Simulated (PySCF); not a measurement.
# C5H9N2+: reorganisation energies

Aim: compute the reorganisation energies of C5H9N2+ (`N/C=C/C=C\C=[NH2+]`).

Programs: PySCF 2.14.0, with routines of our own; each step states its level. All values are computed. Atoms count from 0.

### 1 The starting structure

16 atoms, charge 1, multiplicity 1; geometry from: GFN2-xTB.

### 2 Optimising the geometry at B3LYP/def2-SVP

The job: settings as JSON, then the geometry in Å.

```
{"job": {"xc": "B3LYP", "basis": "def2-SVP", "grid": 1, "kind": "geom"}, "charge": 1, "multiplicity": 1}
N     -3.351922     0.055647     0.499901
C     -2.292494    -0.573878     0.027273
C     -0.998207    -0.103583     0.114991
C      0.065200    -0.827429    -0.408346
C      1.415641    -0.496668    -0.402607
C      1.963672     0.647630     0.141276
N      3.255603     0.916642     0.122599
H     -3.256777     0.946618     0.965903
H     -4.278689    -0.329894     0.410417
H     -2.478333    -1.523855    -0.459022
H     -0.830073     0.844947     0.602930
H     -0.185515    -1.768432    -0.881696
H      2.096148    -1.198521    -0.864467
H      1.333841     1.387779     0.616249
H      3.629431     1.760914     0.526074
H      3.904875     0.271025    -0.304791
```

On the command line:

```console
$ OMP_NUM_THREADS=1 python excited_run.py task.json out
```

The driver reads the jobs from task.json and runs them one after another.

Standard output:

```text
step   0  E = -304.99812516  max force = 0.009154
step   1  E = -304.99990244  max force = 0.002251
step   2  E = -304.99989268  max force = 0.001606
step   3  E = -304.99992480  max force = 0.000461
step   4  E = -304.99992391  max force = 0.000467
step   5  E = -304.99992532  max force = 0.000439
optimisation converged
```

Wall time 33 s (1 thread of INTEL XEON PLATINUM 8581C at 2.10GHz, shared host); peak memory 0.59 GiB.

Along the way:

```tsv
step	energy from step 0 (eV)	largest force component (eV/Å)
0	0.0000	0.4707
1	-0.0484	0.1158
2	-0.0481	0.0826
3	-0.0490	0.0237
4	-0.0489	0.0240
5	-0.0490	0.0226
```

Close pairs (by a distance rule), those that changed most:

```tsv
bond	before (Å)	after (Å)	change (Å)
C2–H10	1.080	1.094	+0.014
C3–H11	1.083	1.097	+0.014
C5–H13	1.082	1.095	+0.013
C1–H9	1.083	1.096	+0.013
C4–H12	1.081	1.094	+0.012
C3–C4	1.390	1.402	+0.012
C1–C2	1.380	1.391	+0.011
C4–C5	1.380	1.391	+0.011
```

The end geometry stands in the next job.

```tsv
at the end point	value
point group (found at 0.08 Å tolerance)	Cs
rotational constants (GHz, main isotopes)	11.054, 0.924, 0.853
```

### 3 Relaxation after adding or removing an electron (C₅H₉N₂ radical): UKS B3LYP/def2-SVP

The job: settings as JSON, then the geometry in Å.

```
{"job": {"kind": "ionopt", "ions": [-1], "xc": "B3LYP", "basis": "def2-SVP", "grid": 1}, "charge": 0, "multiplicity": 2}
N     -3.420148     0.061810     0.526686
C     -2.329075    -0.534392     0.062790
C     -1.029509    -0.046894     0.151402
C      0.033189    -0.784447    -0.381681
C      1.404885    -0.493244    -0.402593
C      1.977832     0.652330     0.140141
N      3.273703     0.935117     0.126834
H     -3.379295     0.959417     1.001034
H     -4.336068    -0.361541     0.420932
H     -2.501963    -1.498042    -0.429460
H     -0.863654     0.916021     0.644203
H     -0.240013    -1.734925    -0.855266
H      2.066093    -1.222495    -0.878948
H      1.351276     1.407220     0.626076
H      3.633836     1.788862     0.539913
H      3.950336     0.306101    -0.297903
```

Method: UKS B3LYP/def2-SVP geometry optimisation of the ion from the geometry of its parent, gas phase.

Standard output:

```text
step       E/Eh        max force   <S^2>
  0    -305.16230342   0.050076   0.7827
  1    -305.16950762   0.003404   0.7854
  2    -305.16926078   0.005944   0.7864
  3    -305.16981222   0.002940   0.7862
  4    -305.16972019   0.004073   0.7860
  5    -305.16993127   0.000687   0.7860
  6    -305.16994219   0.001428   0.7861
  7    -305.16997522   0.001324   0.7861
  8    -305.17006955   0.002319   0.7861
  9    -305.17028231   0.004342   0.7862
 10    -305.16930201   0.011196   0.7865
 11    -305.17049241   0.005183   0.7864
 12    -305.17041324   0.005100   0.7864
 13    -305.17091941   0.001685   0.7866
 14    -305.17110390   0.003380   0.7867
 15    -305.17133721   0.001402   0.7866
 16    -305.17139154   0.002041   0.7866
 17    -305.17145668   0.001209   0.7866
 18    -305.17149844   0.001144   0.7865
 19    -305.17154030   0.001553   0.7866
 20    -305.17165243   0.003223   0.7867
 21    -305.17174805   0.003982   0.7868
 22    -305.17213790   0.002633   0.7871
 23    -305.17243296   0.001778   0.7872
 24    -305.17010782   0.014399   0.7876
 25    -305.17232151   0.004535   0.7875
 26    -305.17256373   0.000752   0.7874
 27    -305.17258376   0.000353   0.7874
 28    -305.17258798   0.000112   0.7874
optimisation converged
```

Wall time 3.9 min (1 thread of INTEL XEON PLATINUM 8581C at 2.10GHz, shared host); peak memory 0.72 GiB.

From this job:

```tsv
quantity	value
geometry moved (RMSD)	0.172 Å
⟨S²⟩	0.787
```

Bonds of the start that changed most:

```tsv
bond	start (Å)	end (Å)
C5–N6	1.326	1.390
N0–C1	1.327	1.387
C2–C3	1.399	1.420
C1–C2	1.391	1.372
C3–C4	1.402	1.416
C4–C5	1.391	1.378
```

Mulliken spin populations:

N0 0.08; C1 0.34; C2 -0.19; C3 0.53; C4 -0.23; C5 0.42; N6 0.10; H7 0.00; H8 0.00; H9 -0.02; H10 0.01; H11 -0.03; H12 0.01; H13 -0.02; H14 0.00; H15 0.00

Orbitals, density, ELF and potential are computed afterwards from the orbital file.

ELF in a plane through or near 16 of the atoms.

Values, 10 rows by 14 columns:
```
0.00 0.00 0.00 0.00 0.00 0.00 0.00 0.00 0.00 0.00 0.00 0.00 0.00 0.00
0.00 0.00 0.00 0.00 0.00 0.00 0.00 0.00 0.00 0.00 0.00 0.00 0.00 0.00
0.00 0.00 0.01 0.14 0.00 0.34 0.07 0.00 0.01 0.03 0.75 0.02 0.00 0.00
0.00 0.00 0.52 0.97 0.06 0.99 0.78 0.74 0.89 0.32 0.99 0.09 0.00 0.00
0.00 0.00 0.04 0.63 0.83 0.42 0.18 0.85 0.87 0.18 0.25 0.94 0.67 0.00
0.00 0.00 0.84 0.99 0.23 0.89 0.59 0.81 0.24 0.46 0.46 0.71 0.42 0.00
0.00 0.00 0.56 0.68 0.18 0.86 0.85 0.15 0.12 0.94 0.96 0.00 0.00 0.00
0.00 0.00 0.00 0.00 0.97 0.99 0.05 1.00 0.57 0.65 0.98 0.03 0.00 0.00
0.00 0.00 0.00 0.00 0.07 0.13 0.01 0.91 0.27 0.00 0.00 0.00 0.00 0.00
0.00 0.00 0.00 0.00 0.00 0.00 0.00 0.00 0.00 0.00 0.00 0.00 0.00 0.00
```
The map spans 13.8 Å across and 9.3 Å up, centred on the molecule. Atoms in the plane (x, y in Å): N0 (3.4, 0.6), C1 (2.4, -0.3), C2 (1.0, 0.0), C3 (0.0, -1.0), C4 (-1.4, -0.8), C5 (-2.0, 0.4), N6 (-3.4, 0.6), H7 (3.2, 1.6), H8 (4.3, 0.4), H9 (2.7, -1.3), H10 (0.8, 1.0), H11 (0.3, -2.0), H12 (-2.0, -1.7), H13 (-1.5, 1.4), H14 (-3.8, 1.4), H15 (-4.0, -0.3).

On the surface of density 0.002 e/bohr³ the electrostatic potential runs from -1.32 V near N6 to 1.63 V near H8.

The spin density lies nearest to C3, C5 about 22 % each; C1 16 %; C2, C4 about 7 % each (beta excess); N0, N6 about 6 % each.

### 4 Reorganisation energies: UKS B3LYP/def2-SVP

Settings changed since step 3:

```diff
@@ -1,2 +1,2 @@
-{"job": {"kind": "ionopt", "ions": [-1], "xc": "B3LYP", "basis": "def2-SVP", "grid": 1}, "charge": 0, "multiplicity": 2}
+{"job": {"kind": "reorg", "ions": [-1], "xc": "B3LYP", "basis": "def2-SVP", "grid": 1}, "charge": 1, "multiplicity": 1}
 N     -3.420148     0.061810     0.526686
```

Method: UKS B3LYP/def2-SVP four-point reorganisation energy, gas phase.

Standard output:

```text
final grid: 58392 points
cycle   1  E = -304.9648867467  dE =  1.088e+00  |g| = 3.546e-01  |ddm| = 4.336e+00
cycle   2  E = -304.9359766692  dE =  2.891e-02  |g| = 4.687e-01  |ddm| = 9.215e-01
cycle   3  E = -304.9962152591  dE = -6.024e-02  |g| = 1.202e-01  |ddm| = 6.098e-01
cycle   4  E = -304.9995949798  dE = -3.380e-03  |g| = 3.727e-02  |ddm| = 1.314e-01
cycle   5  E = -304.9998755533  dE = -2.806e-04  |g| = 1.349e-02  |ddm| = 4.342e-02
cycle   6  E = -304.9999243056  dE = -4.875e-05  |g| = 1.925e-03  |ddm| = 1.418e-02
cycle   7  E = -304.9999250957  dE = -7.901e-07  |g| = 9.111e-04  |ddm| = 2.894e-03
cycle   8  E = -304.9999253008  dE = -2.051e-07  |g| = 2.260e-04  |ddm| = 1.044e-03
cycle   9  E = -304.9999253109  dE = -1.018e-08  |g| = 1.384e-04  |ddm| = 4.329e-04
cycle  10  E = -304.9999253166  dE = -5.673e-09  |g| = 2.184e-05  |ddm| = 1.660e-04
cycle  11  E = -304.9999253167  dE = -9.959e-11  |g| = 7.708e-06  |ddm| = 2.427e-05
converged SCF energy = -304.9999253167

electron transfer: vertical 4.4365 eV, relaxation of the ion converged
  adiabatic 4.6984 eV, lambda(ion) 0.2619, lambda(parent) 0.4703, total 0.7322 eV
```

It took 3.7 s on 1 thread of INTEL XEON PLATINUM 8581C at 2.10GHz, shared host; peak memory 0.72 GiB.

### 5 Summary of results

| quantity | value |
| --- | --- |
| point group | Cs |
| rotational constants (main isotopes) | 11.05, 0.92, 0.85 GHz |
| geometry moved (RMSD) (step 3, UKS B3LYP/def2-SVP) | 0.172 Å |
| potential on the surface of density 0.002 e/bohr³, 1st and 99th percentile | -1.32 V and 1.63 V |
| electron reorganisation energy (step 4, UKS B3LYP/def2-SVP) | 0.7322 eV |

In words: The optimisation took 5 steps and gained 0.049 eV; among the close pairs (by a distance rule), C2–H10 changed most, from 1.080 to 1.094 Å. In step 3 (relaxation after adding or removing an electron), among the bonds C5–N6 changes most, from 1.326 to 1.390 Å. The atoms move far more than that, so angles or torsions carry the main change.

Hardware for the timed run behind this: one thread of Intel Xeon Platinum 8581C. The machine was shared with other jobs.
